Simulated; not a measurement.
# Cs2Ge: from a guess to a relaxed structure, part 2 of 2

Aim: relax a trial structure of Cs2Ge and see where it ends.

DFT PBE, scalar-relativistic, plane waves, PAW. Earlier steps stand in the parts before.

## (4) Relaxation on the finer mesh

The end of the coarse run is made exact in the group found at a tolerance of 0.06 Å and reduced to its primitive cell.

input.yaml

```yaml
crystal:
  lattice:
    - [4.9661293405, 0.0, 0.0]
    - [-2.4830646703, 4.3007941674, 0.0]
    - [0.0, 0.0, 9.48061673]
  atoms:
    - { symbol: Cs, position: [0.3333333333, 0.6666666667, 0.747407719] }
    - { symbol: Cs, position: [0.6666666667, 0.3333333333, 0.252592281] }
    - { symbol: Ge, position: [0.0, 0.0, 0.5] }
basis:
  ecutwfc: 420
kpoints:
  mp_grid: { grid: [12, 12, 6] }
hamiltonian:
  xc: pbe
scf:
  occupations: { method: gaussian, width: 0.1 }
output:
  forces: true
  stress: true
  eigenvalues: true
relax:
  adjacent_minimum: "off"
  f_tol: 0.01
  max_steps: 80
  cell: { stress_tol: 0.05 }
```

On the command line:

```
$ dft run input.yaml --threads 1 --pin off --max-ram 2048MiB --backend cpu --events-out ev --progress --plain --runs-dir out
```

Output:

```text
Warning: RAYON_NUM_THREADS=1 ignored (pool sized by the plan → 1); use --threads N
Engine: dft, aarch64-unknown-linux-gnu
Pseudopotentials: kind: paw
Pseudopotential: Cs, paw, valence charge 9, recommended cutoff 420 eV (normal), Cs.paw
Pseudopotential: Ge, paw, valence charge 14, recommended cutoff 420 eV (normal), Ge.paw
Functional definition: PBE
  parameter kappa = 0.804
  parameter beta = 0.06672455060314922
  exchange = pbe_x(kappa = kappa, mu = beta*pi^2/3)
  correlation = pbe_c(beta = beta)
Crystal: 3 atoms, lattice volume = 202.490 Å³
Basis set: ecut = 420 eV, 3949 PW (Γ), exchange–correlation on 72×72×128 points (8 copies of the dense FFT grid, shifted against one another)
Bands: 20, of which v1, the nominal top of the filled ones, is band 16 counted from 1 (15 counted from 0)
Symmetry: 12 space group operations
Space group: P-3m1 (ITA 164), of the structure as read, at distance tolerance 5.9e-5 Å
k-points: 100 of 864
Non-local potential: Cs, projectors of the file, l = 0: 3, l = 1: 2, l = 2: 2, l = 3: 2
Non-local potential: Ge, projectors of the file, l = 0: 2, l = 1: 2, l = 2: 3, l = 3: 1
PAW form: soft (Blöchl's): semilocal exchange-correlation on the pseudo side does not see the compensation charge
PAW one-centre angular grid: Cs, 194 points (default); XC on 64 Gauss nodes
PAW one-centre angular grid: Ge, 590 points (default); XC on 64 Gauss nodes
Initial density: superposition of atomic densities (neutral atoms: chi_scale 0, normalization atom), corrected by the library's trained network
Initial wavefunctions: pseudopotential atomic-orbital guess
Functional: x = pbe(κ = 0.804, μ = 0.2195149727645171), c = pbe(β = 0.06672455060314922)
SCF iter   1: F=—  HF=-15635.434040 eV  |F-HF|=—  |Δ(HF+E_count)|=         —  Δρ=3.63e-3  dr2=9.24e-2  ethr=1.77e-3  ⟨swp⟩=7.0  Hψ=10431  notcnv=0
preconditioner: auto → LDOS  [metal: Δε(μ)=0.005 eV  Ē_g=8.613 eV  σ=0.100 eV  W_gap=0.03  n_scr=36 (ndim 8)  ℏωp=11.1 eV  f_vac=0.168  D(μ)=3.73/eV (n_scr^D=22)  β→1.0]
SCF iter   2: F=—  HF=-15635.417940 eV  |F-HF|=—  |Δ(HF+E_count)|=   1.61e-2  Δρ=2.24e-3  dr2=1.93e-2  ethr=2.89e-4  ⟨swp⟩=2.1  Hψ=3323  notcnv=0  defer=1
SCF iter   3: F=—  HF=-15635.417346 eV  |F-HF|=—  |Δ(HF+E_count)|=   5.94e-4  Δρ=4.80e-4  dr2=1.53e-3  ethr=6.02e-5  ⟨swp⟩=2.0  Hψ=2313  notcnv=0  defer=1
SCF iter   4: F=—  HF=-15635.417662 eV  |F-HF|=—  |Δ(HF+E_count)|=   3.16e-4  Δρ=3.15e-4  dr2=2.37e-4  ethr=4.77e-6  ⟨swp⟩=2.0  Hψ=3612  notcnv=0  defer=1
SCF iter   5: F=—  HF=-15635.417552 eV  |F-HF|=—  |Δ(HF+E_count)|=   1.10e-4  Δρ=9.79e-5  dr2=4.38e-5  ethr=7.40e-7  ⟨swp⟩=2.0  Hψ=3601  notcnv=0  defer=1
SCF iter   6: F=—  HF=-15635.417582 eV  |F-HF|=—  |Δ(HF+E_count)|=   2.96e-5  Δρ=4.38e-5  dr2=8.12e-6  ethr=1.37e-7  ⟨swp⟩=2.0  Hψ=2909  notcnv=0  defer=1
SCF iter   7: F=—  HF=-15635.417585 eV  |F-HF|=—  |Δ(HF+E_count)|=   2.67e-6  Δρ=2.21e-5  dr2=2.94e-6  ethr=2.54e-8  ⟨swp⟩=2.0  Hψ=3604  notcnv=0  defer=1
SCF iter   8: F=-15635.417584 eV  HF=-15635.417585 eV  |F-HF|=3.64e-8  |Δ(HF+E_count)|=   2.17e-8  Δρ=3.78e-6  dr2=8.07e-8  ethr=3.13e-10  ⟨swp⟩=4.7  Hψ=10017  notcnv=0
SCF 1 converged in 8 iterations: F = -15635.417584 eV  dr2 = 8.07e-8
relax step   1: F+E_penalty+E_count = -15635.41758448 eV  Δ(F+E_penalty+E_count) = +0.000e0 eV  max|allowed force component| = 1.873e-2 eV/Å  Δτ_max = 0.0000 Å  P = -0.049 GPa  Ω = 202.490 Å³  (8 SCF iters, dr2 threshold 1.00e-7 eV, accepted)
Crystal: 3 atoms, lattice volume = 202.619 Å³
Initial density: handed on by an earlier stage of this run
Initial wavefunctions: those handed on with the density
iter 1 solved again at ethr=1.50e-6 eV; its pass at ethr=3.10e-3 eV (dr2=4.79e-4 eV) is discarded
SCF iter   1: F=—  HF=-15635.418127 eV  |F-HF|=—  |Δ(HF+E_count)|=         —  Δρ=1.85e-4  dr2=4.87e-4  ethr=1.50e-6  ⟨swp⟩=3.0  Hψ=12448  notcnv=0
preconditioner: auto → LDOS  [metal: Δε(μ)=0.016 eV  Ē_g=8.646 eV  σ=0.100 eV  W_gap=0.09  n_scr=36 (ndim 8)  ℏωp=11.1 eV  f_vac=0.174  D(μ)=5.03/eV (n_scr^D=36)  β→1.0]
SCF iter   2: F=—  HF=-15635.418075 eV  |F-HF|=—  |Δ(HF+E_count)|=   5.25e-5  Δρ=1.14e-4  dr2=9.31e-5  ethr=1.50e-6  ⟨swp⟩=2.0  Hψ=2893  notcnv=0
SCF iter   3: F=—  HF=-15635.418073 eV  |F-HF|=—  |Δ(HF+E_count)|=   2.03e-6  Δρ=4.61e-5  dr2=1.58e-5  ethr=2.91e-7  ⟨swp⟩=2.1  Hψ=3043  notcnv=0
SCF iter   4: F=—  HF=-15635.418077 eV  |F-HF|=—  |Δ(HF+E_count)|=   4.77e-6  Δρ=2.51e-5  dr2=1.95e-6  ethr=4.93e-8  ⟨swp⟩=2.0  Hψ=3597  notcnv=0
SCF iter   5: F=—  HF=-15635.418078 eV  |F-HF|=—  |Δ(HF+E_count)|=   5.61e-7  Δρ=1.40e-5  dr2=6.39e-7  ethr=6.10e-9  ⟨swp⟩=2.0  Hψ=3601  notcnv=0
SCF iter   6: F=-15635.418078 eV  HF=-15635.418078 eV  |F-HF|=2.06e-8  |Δ(HF+E_count)|=   1.66e-7  Δρ=2.81e-6  dr2=2.14e-8  ethr=6.85e-11  ⟨swp⟩=3.5  Hψ=8745  notcnv=0
SCF 2 converged in 6 iterations: F = -15635.418078 eV  dr2 = 2.14e-8
relax step   2: F+E_penalty+E_count = -15635.41807770 eV  Δ(F+E_penalty+E_count) = -4.932e-4 eV  max|allowed force component| = 1.040e-2 eV/Å  Δτ_max = 0.0088 Å  P = -0.033 GPa  Ω = 202.619 Å³  energy of the carried Pulay correction = -2.104e-6 eV  (6 SCF iters, dr2 threshold 2.19e-8 eV, accepted)
Crystal: 3 atoms, lattice volume = 203.004 Å³
Basis set: ecut = 420 eV, 3963 PW (Γ), exchange–correlation on 72×72×128 points (8 copies of the dense FFT grid, shifted against one another)
iter 1 solved again at ethr=1.91e-5 eV; its pass at ethr=3.10e-3 eV (dr2=6.12e-3 eV) is discarded
SCF iter   1: F=—  HF=-15635.420015 eV  |F-HF|=—  |Δ(HF+E_count)|=         —  Δρ=7.46e-4  dr2=5.15e-3  ethr=1.91e-5  ⟨swp⟩=2.0  Hψ=12547  notcnv=0
preconditioner: auto → LDOS  [metal: Δε(μ)=0.018 eV  Ē_g=8.655 eV  σ=0.100 eV  W_gap=0.10  n_scr=36 (ndim 8)  ℏωp=11.1 eV  f_vac=0.186  D(μ)=4.92/eV (n_scr^D=36)  β→1.0]
SCF iter   2: F=—  HF=-15635.419532 eV  |F-HF|=—  |Δ(HF+E_count)|=   4.83e-4  Δρ=3.25e-4  dr2=7.77e-4  ethr=1.61e-5  ⟨swp⟩=2.0  Hψ=2799  notcnv=0
SCF iter   3: F=—  HF=-15635.419434 eV  |F-HF|=—  |Δ(HF+E_count)|=   9.73e-5  Δρ=1.70e-4  dr2=2.03e-4  ethr=2.43e-6  ⟨swp⟩=2.0  Hψ=3003  notcnv=0
SCF iter   4: F=—  HF=-15635.419437 eV  |F-HF|=—  |Δ(HF+E_count)|=   2.50e-6  Δρ=8.92e-5  dr2=2.66e-5  ethr=6.34e-7  ⟨swp⟩=3.0  Hψ=3644  notcnv=0
SCF iter   5: F=—  HF=-15635.419458 eV  |F-HF|=—  |Δ(HF+E_count)|=   2.16e-5  Δρ=4.18e-5  dr2=6.33e-6  ethr=8.30e-8  ⟨swp⟩=2.0  Hψ=3604  notcnv=0
SCF iter   6: F=—  HF=-15635.419460 eV  |F-HF|=—  |Δ(HF+E_count)|=   2.01e-6  Δρ=1.01e-5  dr2=4.14e-7  ethr=1.98e-8  ⟨swp⟩=2.0  Hψ=3617  notcnv=0
SCF iter   7: F=—  HF=-15635.419461 eV  |F-HF|=—  |Δ(HF+E_count)|=   4.00e-7  Δρ=3.68e-6  dr2=5.48e-8  ethr=1.30e-9  ⟨swp⟩=2.6  Hψ=3390  notcnv=0
SCF iter   8: F=-15635.419461 eV  HF=-15635.419461 eV  |F-HF|=7.97e-10  |Δ(HF+E_count)|=   3.08e-8  Δρ=7.28e-7  dr2=1.68e-9  ethr=3.12e-11  ⟨swp⟩=6.0  Hψ=8522  notcnv=0
SCF 3 converged in 8 iterations: F = -15635.419461 eV  dr2 = 1.68e-9
relax step   3: F+E_penalty+E_count = -15635.41946087 eV  Δ(F+E_penalty+E_count) = -1.383e-3 eV  max|allowed force component| = 1.954e-2 eV/Å  Δτ_max = 0.0344 Å  P = +0.021 GPa  Ω = 203.004 Å³  energy of the carried Pulay correction = -8.375e-6 eV  (8 SCF iters, dr2 threshold 9.97e-9 eV, accepted)
[... 12 lines left out ...]
relax step   4: F+E_penalty+E_count = -15635.42037559 eV  Δ(F+E_penalty+E_count) = -9.147e-4 eV  max|allowed force component| = 2.517e-2 eV/Å  Δτ_max = 0.0103 Å  P = +0.027 GPa  Ω = 202.816 Å³  energy of the carried Pulay correction = -5.323e-6 eV  (7 SCF iters, dr2 threshold 2.39e-8 eV, accepted)
[... 13 lines left out ...]
relax step   5: F+E_penalty+E_count = -15635.42241014 eV  Δ(F+E_penalty+E_count) = -2.035e-3 eV  max|allowed force component| = 1.380e-2 eV/Å  Δτ_max = 0.0165 Å  P = -0.016 GPa  Ω = 200.214 Å³  energy of the carried Pulay correction = +3.733e-5 eV  (8 SCF iters, dr2 threshold 3.96e-8 eV, accepted)
[... 13 lines left out ...]
relax step   6: F+E_penalty+E_count = -15635.42303234 eV  Δ(F+E_penalty+E_count) = -6.222e-4 eV  max|allowed force component| = 6.863e-3 eV/Å  Δτ_max = 0.0193 Å  P = -0.023 GPa  Ω = 200.113 Å³  energy of the carried Pulay correction = +3.900e-5 eV  (8 SCF iters, dr2 threshold 1.19e-8 eV, accepted)
[... 14 lines left out ...]
relax step   7: F+E_penalty+E_count = -15635.42336872 eV  Δ(F+E_penalty+E_count) = -3.364e-4 eV  max|allowed force component| = 3.231e-3 eV/Å  Δτ_max = 0.0164 Å  P = -0.036 GPa  Ω = 198.748 Å³  energy of the carried Pulay correction = +6.161e-5 eV  (9 SCF iters, accepted)
[... 14 lines left out ...]
relax step   8: F+E_penalty+E_count = -15635.42362329 eV  Δ(F+E_penalty+E_count) = -2.546e-4 eV  max|allowed force component| = 8.819e-3 eV/Å  Δτ_max = 0.0155 Å  P = -0.034 GPa  Ω = 196.734 Å³  energy of the carried Pulay correction = +9.525e-5 eV  (9 SCF iters, accepted)
[... 14 lines left out ...]
relax step   9: F+E_penalty+E_count = -15635.42374767 eV  Δ(F+E_penalty+E_count) = -1.244e-4 eV  max|allowed force component| = 6.736e-3 eV/Å  Δτ_max = 0.0061 Å  P = -0.019 GPa  Ω = 195.379 Å³  energy of the carried Pulay correction = +1.181e-4 eV  (9 SCF iters, accepted)
Basis set: ecut = 420 eV, 3759 PW (Γ), exchange–correlation on 64×64×144 points (8 copies of the dense FFT grid, shifted against one another)
Initial wavefunctions: pseudopotential atomic-orbital guess (no wavefunctions were taken with the density)
iter 1 solved again at ethr=1.23e-5 eV; its pass at ethr=3.10e-3 eV (dr2=3.93e-3 eV) is discarded
SCF iter   1: F=—  HF=-15635.400132 eV  |F-HF|=—  |Δ(HF+E_count)|=         —  Δρ=4.75e-4  dr2=1.83e-3  ethr=1.23e-5  ⟨swp⟩=2.2  Hψ=14197  notcnv=0
preconditioner: auto → LDOS  [metal: Δε(μ)=0.017 eV  Ē_g=8.665 eV  σ=0.100 eV  W_gap=0.10  n_scr=36 (ndim 8)  ℏωp=11.3 eV  f_vac=0.163  D(μ)=3.54/eV (n_scr^D=22)  β→1.0]
SCF iter   2: F=—  HF=-15635.424113 eV  |F-HF|=—  |Δ(HF+E_count)|=   2.40e-2  Δρ=3.26e-4  dr2=3.50e-3  ethr=5.73e-6  ⟨swp⟩=2.0  Hψ=2839  notcnv=0
SCF iter   3: F=—  HF=-15635.423547 eV  |F-HF|=—  |Δ(HF+E_count)|=   5.66e-4  Δρ=1.84e-4  dr2=1.09e-3  ethr=5.73e-6  ⟨swp⟩=1.0  Hψ=2000  notcnv=0
SCF iter   4: F=—  HF=-15635.423617 eV  |F-HF|=—  |Δ(HF+E_count)|=   7.06e-5  Δρ=7.88e-5  dr2=1.77e-4  ethr=3.41e-6  ⟨swp⟩=1.0  Hψ=2000  notcnv=0
SCF iter   5: F=—  HF=-15635.423670 eV  |F-HF|=—  |Δ(HF+E_count)|=   5.23e-5  Δρ=4.04e-5  dr2=4.56e-5  ethr=5.52e-7  ⟨swp⟩=1.0  Hψ=2000  notcnv=0
SCF iter   6: F=—  HF=-15635.423647 eV  |F-HF|=—  |Δ(HF+E_count)|=   2.26e-5  Δρ=2.52e-5  dr2=1.68e-5  ethr=1.43e-7  ⟨swp⟩=1.0  Hψ=2000  notcnv=0
SCF iter   7: F=—  HF=-15635.423646 eV  |F-HF|=—  |Δ(HF+E_count)|=   1.06e-6  Δρ=1.46e-5  dr2=5.43e-6  ethr=5.24e-8  ⟨swp⟩=1.0  Hψ=2000  notcnv=0
SCF iter   8: F=—  HF=-15635.423646 eV  |F-HF|=—  |Δ(HF+E_count)|=   4.79e-7  Δρ=6.59e-6  dr2=7.23e-7  ethr=1.70e-8  ⟨swp⟩=1.3  Hψ=2034  notcnv=0
SCF iter   9: F=—  HF=-15635.423697 eV  |F-HF|=—  |Δ(HF+E_count)|=   5.13e-5  Δρ=1.14e-6  dr2=2.29e-8  ethr=2.26e-9  ⟨swp⟩=2.0  Hψ=2216  notcnv=0
SCF iter  10: F=—  HF=-15635.423697 eV  |F-HF|=—  |Δ(HF+E_count)|=   6.26e-8  Δρ=2.56e-7  dr2=7.05e-10  ethr=7.15e-11  ⟨swp⟩=2.1  Hψ=2302  notcnv=0
SCF iter  11: F=-15635.423697 eV  HF=-15635.423697 eV  |F-HF|=9.09e-12  |Δ(HF+E_count)|=  9.28e-10  Δρ=6.58e-8  dr2=5.46e-12  ethr=1.00e-12  ⟨swp⟩=4.8  Hψ=10213  notcnv=0
SCF 10 converged in 11 iterations: F = -15635.423697 eV  dr2 = 5.46e-12
relax step  10: F+E_penalty+E_count = -15635.42369695 eV  Δ(F+E_penalty+E_count) = +5.072e-5 eV  max|allowed force component| = 6.743e-3 eV/Å  Δτ_max = 0.0000 Å  P = -0.016 GPa  Ω = 195.379 Å³  stress off target by 1.98e-2 GPa  SCF on the basis re-selected at this cell (its energy is not comparable with the rows above)  (11 SCF iters)
basis re-selected at this cell: Δ(F+E_penalty+E_count) = +5.072e-5 eV, ΔP = +0.003 GPa vs the last step (what re-selecting the basis moved, of the pressure what is left beyond the Pulay correction that the steps carried, after the strain that the cell walked since its last selection, with what the two solves' SCF thresholds leave and, on support functions, any second-order correction that the steps lacked; it is no measure of the basis error at this ecutwfc). The dense FFT grid was sized anew with the basis: this SCF ran on 32×32×72 points, the steps before it on 36×36×64, so part of this shift can come from that change (see relax.cell in the input reference). This SCF's stress stands 1.98e-2 GPa from its target on what of the cell is left free (relax.cell.stress_tol is 5.00e-2 GPa) and its largest allowed force component is 6.74e-3 eV/Å (relax.f_tol is 1.00e-2 eV/Å): within both
SCF converged after 11 iterations
Free energy (F): -15635.423697 eV
Harris-Foulkes:  -15635.423697 eV  (|F-HF|=9.09e-12)
Internal energy: -15635.405719 eV  (E = F + TS)
E sigma→0 (E₀):  -15635.414708 eV
Entropy (-TS):   -0.017978 eV (-5.993 meV/atom)
Fermi energy:    3.533867 eV
--- Per-component energies (eV) ---
  E_band       = -351.431733
  E_kinetic    = 392.641337
  E_local      = -4333.136714  (includes V_loc(G=0)·N_el)
  E_nonlocal   = 475.294578
  E_hartree    = 1887.751982
  E_xc         = -421.558926
  E_vxc        = -313.848881  (∫ρ·V_xc dr)
  E_paw        = -12149.723858  (= ΣΔE_a)
  E_vpaw       = -347.886419  (= ΣTr[D̂ρ^β])
  E_aug_tail   = 0.000318  (compensation charges beyond the density's cutoff)
  E_ewald      = -1486.674436
  E_smearing   = -0.017978  (= −TS)
  E_closure    = 0.000000  (closes the sum)
  Σ components = -15635.423697   (vs F -15635.423697, Δ=0.00e0)
--- Forces (eV/Å), atoms counted from 1 ---
  atom   1  Cs    -0.00000000     0.00000000    -0.00674327
  atom   2  Cs     0.00000000    -0.00000000     0.00674327
  atom   3  Ge    -0.00000000     0.00000000     0.00000000
  max |Σ_I F_I| component: 1.73e-18 eV/Å
--- Stress (GPa, compression-positive) ---
       -0.014314      -0.000000       0.000000
       -0.000000      -0.014314      -0.000000
        0.000000      -0.000000      -0.019839
  P = ⅓ Tr σ = -0.0162 GPa (-0.162 kbar)
--- Band table (eV; the first three rows and the last of 100) ---
  k-point 0: bands = ["-20.7059", "-20.7059", "-20.5770", "-20.5770", "-20.5297", "-19.2695", "-19.2652", "-6.3746", "-6.1015", "-5.9424", "-5.9424", "-5.9385", "-5.9385", "-3.5634", "2.6212", "3.0123", "4.4730", "4.4730", "5.5613", "6.0425"]
  k-point 1: bands = ["-20.7059", "-20.7059", "-20.5770", "-20.5770", "-20.5297", "-19.2692", "-19.2654", "-6.3645", "-6.1140", "-5.9422", "-5.9422", "-5.9387", "-5.9387", "-3.5587", "2.4604", "3.2604", "4.4713", "4.4713", "5.2558", "6.2815"]
  k-point 2: bands = ["-20.7059", "-20.7059", "-20.5770", "-20.5770", "-20.5297", "-19.2685", "-19.2661", "-6.3408", "-6.1426", "-5.9418", "-5.9418", "-5.9391", "-5.9391", "-3.5494", "2.2878", "3.6882", "4.4678", "4.4678", "4.7685", "6.5752"]
  k-point 99: bands = ["-20.7056", "-20.7056", "-20.5775", "-20.5775", "-20.5293", "-19.2349", "-19.2349", "-6.3191", "-6.2384", "-6.2271", "-6.2271", "-6.0730", "-6.0730", "-3.3594", "3.0456", "3.0456", "3.5462", "5.1128", "5.4545", "5.4545"]
--- Relaxed structure (9 steps of the walk, 9 accepted, 1 SCFs on fresh bases) ---
  F+E_penalty+E_count = -15635.42369695 eV   max|allowed force component| = 6.743e-3 eV/Å   (the final SCF, on the basis selected at the relaxed cell)
  cell:  # Å, volume = 195.3793 Å³
    - [4.745298219319802, 2.7583818098451163e-11, 9.229646916159756e-33]
    - [-2.3726491096837896, 4.109548806450217, -7.059774353792232e-33]
    - [1.7619908577773178e-32, -5.389619094377677e-33, 10.018917156557993]
  atoms:
    - { symbol: Cs, position: [0.33333333333333326, 0.6666666666666665, 0.7460664448941934] }
    - { symbol: Cs, position: [0.6666666666666665, 0.3333333333333333, 0.25393355510580656] }
    - { symbol: Ge, position: [3.1090441166728732e-34, -7.802432079404067e-34, 0.5] }
```

It took 3.8 min on 1 thread of Arm Neoverse V2, shared host; peak memory 0.66 GiB.

Relaxation path:

```csv
step,E - E(step 1) (eV/cell),largest force component (eV/Å),pressure (GPa),volume (Å³)
1,0.0000,0.0187,-0.05,202.49
2,-0.0005,0.0104,-0.03,202.62
3,-0.0019,0.0195,0.02,203.00
4,-0.0028,0.0252,0.03,202.82
5,-0.0048,0.0138,-0.02,200.21
6,-0.0054,0.0069,-0.02,200.11
7,-0.0058,0.0032,-0.04,198.75
8,-0.0060,0.0088,-0.03,196.73
9,-0.0062,0.0067,-0.02,195.38
10,-0.0061,0.0067,-0.02,195.38
```

Step 1 is the start. Step 10 repeats the geometry before it on a plane-wave basis chosen anew for that cell, so its energy need not be comparable with the rows above.

|  | before | after | change |
| --- | --- | --- | --- |
| a (Å) | 4.966 | 4.745 | -4.4 % |
| b (Å) | 4.966 | 4.745 | -4.4 % |
| c (Å) | 9.481 | 10.019 | +5.7 % |
| volume (Å³/atom) | 67.50 | 65.13 | -3.5 % |
| shortest distance (Å) | 3.704 | 3.686 | -0.5 % |
| space group (0.01 Å) | P-3m1 | P-3m1 | same |

Forces and stress were held to the start's 12 operations: a distortion of lower symmetry was not tested.

## (5) Variant: occupations.method tetrahedron_uncorrected, eigensolver.kind davidson, width left out

input.yaml

```yaml
crystal:
  lattice:
    - [4.7452982193, 0.0, 0.0]
    - [-2.3726491097, 4.1095488065, 0.0]
    - [0.0, 0.0, 10.0189171566]
  atoms:
    - { symbol: Cs, position: [0.3333333333, 0.6666666667, 0.7460664449] }
    - { symbol: Cs, position: [0.6666666667, 0.3333333333, 0.2539335551] }
    - { symbol: Ge, position: [0.0, 0.0, 0.5] }
basis:
  ecutwfc: 420
kpoints:
  mp_grid: { grid: [12, 12, 6] }
hamiltonian:
  xc: pbe
scf:
  occupations: { method: tetrahedron_uncorrected }
  eigensolver: { kind: davidson }
output:
  forces: true
  eigenvalues: true
  stress: true
```

On the command line:

```
$ dft run input.yaml --threads 1 --pin off --max-ram 2048MiB --backend cpu --events-out ev --progress --plain --runs-dir out
```

Output, cut to the lines that bear on the results:

```text
Warning: RAYON_NUM_THREADS=1 ignored (pool sized by the plan → 1); use --threads N
[...]
[... 4 set-up lines as earlier in the session ...]
[...]
davidson cushion auto → on  (no smearing: the cushion is to keep the highest requested band from converging to the state above it; pin scf.eigensolver.cushion to override)
Crystal: 3 atoms, lattice volume = 195.379 Å³
Basis set: ecut = 420 eV, 3759 PW (Γ), exchange–correlation on 64×64×144 points (8 copies of the dense FFT grid, shifted against one another)
Bands: 20, of which v1, the nominal top of the filled ones, is band 16 counted from 1 (15 counted from 0)
[... 1 set-up line as earlier in the session ...]
Space group: P-3m1 (ITA 164), of the structure as read, at distance tolerance 5.8e-5 Å
[...]
SCF iter  10: F=-15635.406941 eV  HF=-15635.406941 eV  |F-HF|=2.64e-9  |Δ(HF+E_count)|=   1.92e-8  Δρ=9.25e-7  dr2=3.29e-9  ethr=3.46e-10  ⟨swp⟩=4.0  Hψ=5156  notcnv=0  defer=7
[...]
SCF converged after 10 iterations
Free energy (F): -15635.406941 eV
[...]
E sigma→0 (E₀):  -15635.406941 eV
Fermi energy:    3.527798 eV
[...]
--- Forces (eV/Å), atoms counted from 1 ---
  atom   1  Cs     0.00000000    -0.00000000    -0.00288441
  atom   2  Cs     0.00000000     0.00000000     0.00288441
  atom   3  Ge     0.00000000    -0.00000000     0.00000000
[...]
--- Stress (GPa, compression-positive) ---
       -0.026506      -0.000000      -0.000000
       -0.000000      -0.026506       0.000000
        0.000000       0.000000       0.015415
  P = ⅓ Tr σ = -0.0125 GPa (-0.125 kbar)
--- Band table (eV; the first three rows and the last of 100) ---
  k-point 0: bands = ["-20.7170", "-20.7170", "-20.5854", "-20.5854", "-20.5372", "-19.2684", "-19.2641", "-6.3752", "-6.1012", "-5.9410", "-5.9410", "-5.9371", "-5.9371", "-3.5710", "2.6199", "3.0152", "4.4645", "4.4645", "5.5624", "6.0424"]
[...]
```

Wall time 29 s (1 thread of Arm Neoverse V2, shared host); peak memory 0.57 GiB.

| run | ending | energy change | pressure (GPa) | gap (eV) | force (eV/Å) | cycles | time |
| --- | --- | --- | --- | --- | --- | --- | --- |
| step 4 | converged | 0 | 0.0 | 0.00 | 0.01 | - | 3.8 min |
| variant | converged | +2.6 meV/atom (σ→0) | 0.0 | 0.00 | 0.00 | 10 | 29 s |

Changing the smearing and solver moves the energy by +2.6 meV/atom (σ→0 values).

## (6) Results

This closing draws on all 2 parts. Changes of volume or cell count from the first structure of part 1.

| quantity | value |
| --- | --- |
| symmetry at the end (tolerance 0.05 Å) | space group P-3m1 (No. 164) |
| conventional cell | a = 4.745 Å, b = 4.745 Å, c = 10.019 Å, α = 90.00°, β = 90.00°, γ = 120.00° |
| volume | 65.13 Å³/atom |
| energy over the elements | +0.36 eV/atom |
| gap on the mesh | none (metal) |

The space group P-3m1 (No. 164) is kept, and the volume per atom shrinks by 26.4 % from the first guess. The formation energy is positive, so the separate elements lie lower. No finished test with a distortion of lower symmetry is shown, so the end may be a saddle point.
